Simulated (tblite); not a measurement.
**CH3NSSi (SMILES N#C[SiH2]S): GFN1-xTB**

Aim: the vertical electron affinity of CH3NSSi at GFN1-xTB, from 2 runs. Input form: a Python script.

The calculation is run with tblite 0.8.0.

2 further runs of the same task are left out: 2 set aside as unsound or not needed.

### 1 The structure to begin with

CH3NSSi: 7 atoms, total charge 0, spin state singlet. SMILES: `N#C[SiH2]S`. Geometry: relaxed at GFN2-xTB. This is one conformer, not always the lowest.

Bond lengths: N1–C2 1.145 Å, C2–Si3 1.867 Å, Si3–S4 2.148 Å, Si3–H5 1.457 Å, Si3–H6 1.451 Å, S4–H7 1.326 Å. Angles: N1–C2–Si3 178.6°, C2–Si3–S4 107.1°, C2–Si3–H5 106.9°, C2–Si3–H6 109.6°, S4–Si3–H5 110.2°, S4–Si3–H6 105.7°, Si3–S4–H7 97.0°, H5–Si3–H6 116.9°.

### 2 Energy and gradient at GFN1-xTB

File start.xyz:

```xyz
7

N     -0.692090    -2.229480     1.051160
C     -0.218900    -1.230540     0.752350
Si     0.533280     0.394120     0.223120
S     -0.906730     1.380500    -1.029640
H      1.732750     0.076270    -0.540970
H      0.699910     1.252390     1.380880
H     -1.148210     0.356730    -1.836900
```

File calc.py:

```python
import json
import numpy as np
from tblite.interface import Calculator
from tblite.interface import symbols_to_numbers

symbols = list(map(str, np.loadtxt("start.xyz", skiprows=2, usecols=0, dtype=str, ndmin=1)))
numbers = np.array(symbols_to_numbers(symbols))
positions = np.loadtxt("start.xyz", skiprows=2, usecols=(1, 2, 3), ndmin=2) / 0.52917721

calculator = Calculator("GFN1-xTB", numbers, positions, charge=0, uhf=0)
calculator.set("verbosity", 0)
result = calculator.singlepoint()

print(f"E(total): {result.get('energy') * 2625.4996:.8f} kJ/mol")
eps = np.atleast_2d(result.get("orbital-energies")) * 27.211386
occ = np.atleast_2d(result.get("orbital-occupations"))
filled = occ.sum(axis=0) if eps.shape[0] == 1 else occ[0]
homo = np.nonzero(filled > 0.5)[0].max()
print(f"HOMO {eps[0, homo]:.4f} eV")
if homo + 1 < eps.shape[1]:
    print(f"LUMO {eps[0, homo + 1]:.4f} eV, gap {eps[0, homo + 1] - eps[0, homo]:.4f} eV")
mu = result.get("dipole") * 2.541746
print(f"Dipole moment: {np.linalg.norm(mu):.4f} D, components " + " ".join(f"{c:.4f}" for c in mu))
q = result.get("charges")
g = result.get("gradient")
print("atom     charge      dE/dx        dE/dy        dE/dz   (Eh/bohr)")
for i, s in enumerate(symbols):
    print(f"{s:<2}{i + 1:<3} {q[i]:9.4f} {g[i, 0]:12.7f} {g[i, 1]:12.7f} {g[i, 2]:12.7f}")
print(f"gradient norm {np.linalg.norm(g):.6f} Eh/bohr")
out = {k: np.asarray(result.get(k)).tolist() for k in ("energy", "gradient", "charges", "dipole", "orbital-energies", "orbital-occupations")}
out.update(symbols=symbols, positions=(positions * 0.529177210903).tolist())
json.dump(out, open("results.json", "w"))
```

Launch:

```console
$ python calc.py
```

What it wrote:

```text
E(total): -32783.42409704 kJ/mol
HOMO -11.9349 eV
LUMO -7.4055 eV, gap 4.5294 eV
Dipole moment: 2.5698 D, components 1.5172 1.6328 -1.2790
atom     charge      dE/dx        dE/dy        dE/dz   (Eh/bohr)
N 1     -0.2608    0.0141895    0.0283723   -0.0079088
C 2      0.1240   -0.0173104   -0.0291225    0.0062086
Si3      0.2710    0.0214600   -0.0104712    0.0194711
S 4     -0.1874   -0.0155445    0.0108064   -0.0136251
H 5     -0.0604   -0.0000549   -0.0006318   -0.0053059
H 6     -0.0508   -0.0025669    0.0023399    0.0017106
H 7      0.1644   -0.0001728   -0.0012930   -0.0005505
gradient norm 0.061596 Eh/bohr
```

Run time: 0.12 s. Hardware: 1 thread of Arm Neoverse V2, shared host.

### 3 The doublet anion: energy and one-electron properties at GFN1-xTB

File xtb_job.py:

```python
import json
import numpy as np
from tblite.interface import Calculator

symbols = ["N", "C", "Si", "S", "H", "H", "H"]
numbers = np.array([7, 6, 14, 16, 1, 1, 1])
positions = np.array([  # bohr
    [-1.307861, -4.213107, 1.986405],
    [-0.413661, -2.325384, 1.421735],
    [1.007753, 0.744779, 0.421636],
    [-1.713471, 2.608767, -1.945738],
    [3.274423, 0.144129, -1.022285],
    [1.322638, 2.366674, 2.609485],
    [-2.169802, 0.674122, -3.471238],
])

def energy(solvent=None):
    xtb = Calculator("GFN1-xTB", numbers, positions, charge=-1, uhf=1)
    xtb.set("verbosity", 0)
    if solvent:
        xtb.add("gbsa-solvation", solvent)
    return xtb.singlepoint()

wfn = energy()
solvents = ["water", "cs2", "ether", "acetonitrile"]
runs = [energy(s) for s in solvents]
print(f"gas phase: E = {wfn.get('energy'):.8f} Eh, dipole {np.linalg.norm(wfn.get('dipole')) * 2.541746:.3f} D")
print("solvent          dG(solv)/kJ/mol   dipole/D")
for s, x in zip(solvents, runs):
    print(f"{s:<14} {(x.get('energy') - wfn.get('energy')) * 2625.4996:12.4f} {np.linalg.norm(x.get('dipole')) * 2.541746:12.3f}")
out = {k: np.asarray(wfn.get(k)).tolist() for k in ("energy", "gradient", "charges", "dipole", "orbital-energies", "orbital-occupations")}
out.update(symbols=symbols, positions=(positions * 0.529177210903).tolist(), state_energies=[float(x.get("energy")) for x in runs], state_dipoles=[float(np.linalg.norm(x.get("dipole"))) for x in runs])
json.dump(out, open("results.json", "w"))
```

Launch:

```console
$ python xtb_job.py
```

What it wrote:

```text
gas phase: E = -12.64112619 Eh, dipole 5.453 D
solvent          dG(solv)/kJ/mol   dipole/D
water             -212.2468        6.557
cs2               -166.9399        6.508
ether             -194.3218        6.394
acetonitrile      -232.1090        6.714
```

Wall time 0.12 s (1 thread of Arm Neoverse V2, shared host).

Atomic charges (e):

```csv
atom,Mulliken
N1,-0.510
C2,+0.052
Si3,-0.199
S4,-0.267
H5,-0.084
H6,-0.079
H7,+0.087
```

### 4 Summary of results

Level: GFN1-xTB.

| quantity | value |
| --- | --- |
| singlet CH3NSSi: total energy | -12.48655 Eh |
| singlet CH3NSSi: dipole moment | 2.57 D |
| singlet CH3NSSi: HOMO energy | -11.93 eV |
| singlet CH3NSSi: LUMO energy | -7.41 eV |
| singlet CH3NSSi: HOMO–LUMO gap | 4.53 eV |
| singlet CH3NSSi: largest force on an atom | 1.771 eV/Å |
| doublet anion: total energy | -12.64113 Eh |
| doublet anion: HOMO energy (as the program lists it) | -1.30 eV |
| doublet anion: LUMO energy (as the program lists it) | -1.03 eV |
| doublet anion: largest force on an atom | 8.096 eV/Å |
| vertical electron affinity (to the doublet anion) | 4.206 eV |

In words: At fixed nuclei the extra electron is bound by 4.21 eV (97 kcal/mol). The largest force (singlet CH3NSSi) is 1.77 eV/Å: the shape isn't a stationary point for this species at this level. A minimal valence basis can't be trusted even for the sign of an electron affinity. xTB total energies overstate such differences by several eV unless an empirical shift is taken off; none is applied here. Mulliken charges (singlet CH3NSSi) run from -0.26 on N1 to +0.27 on Si3.
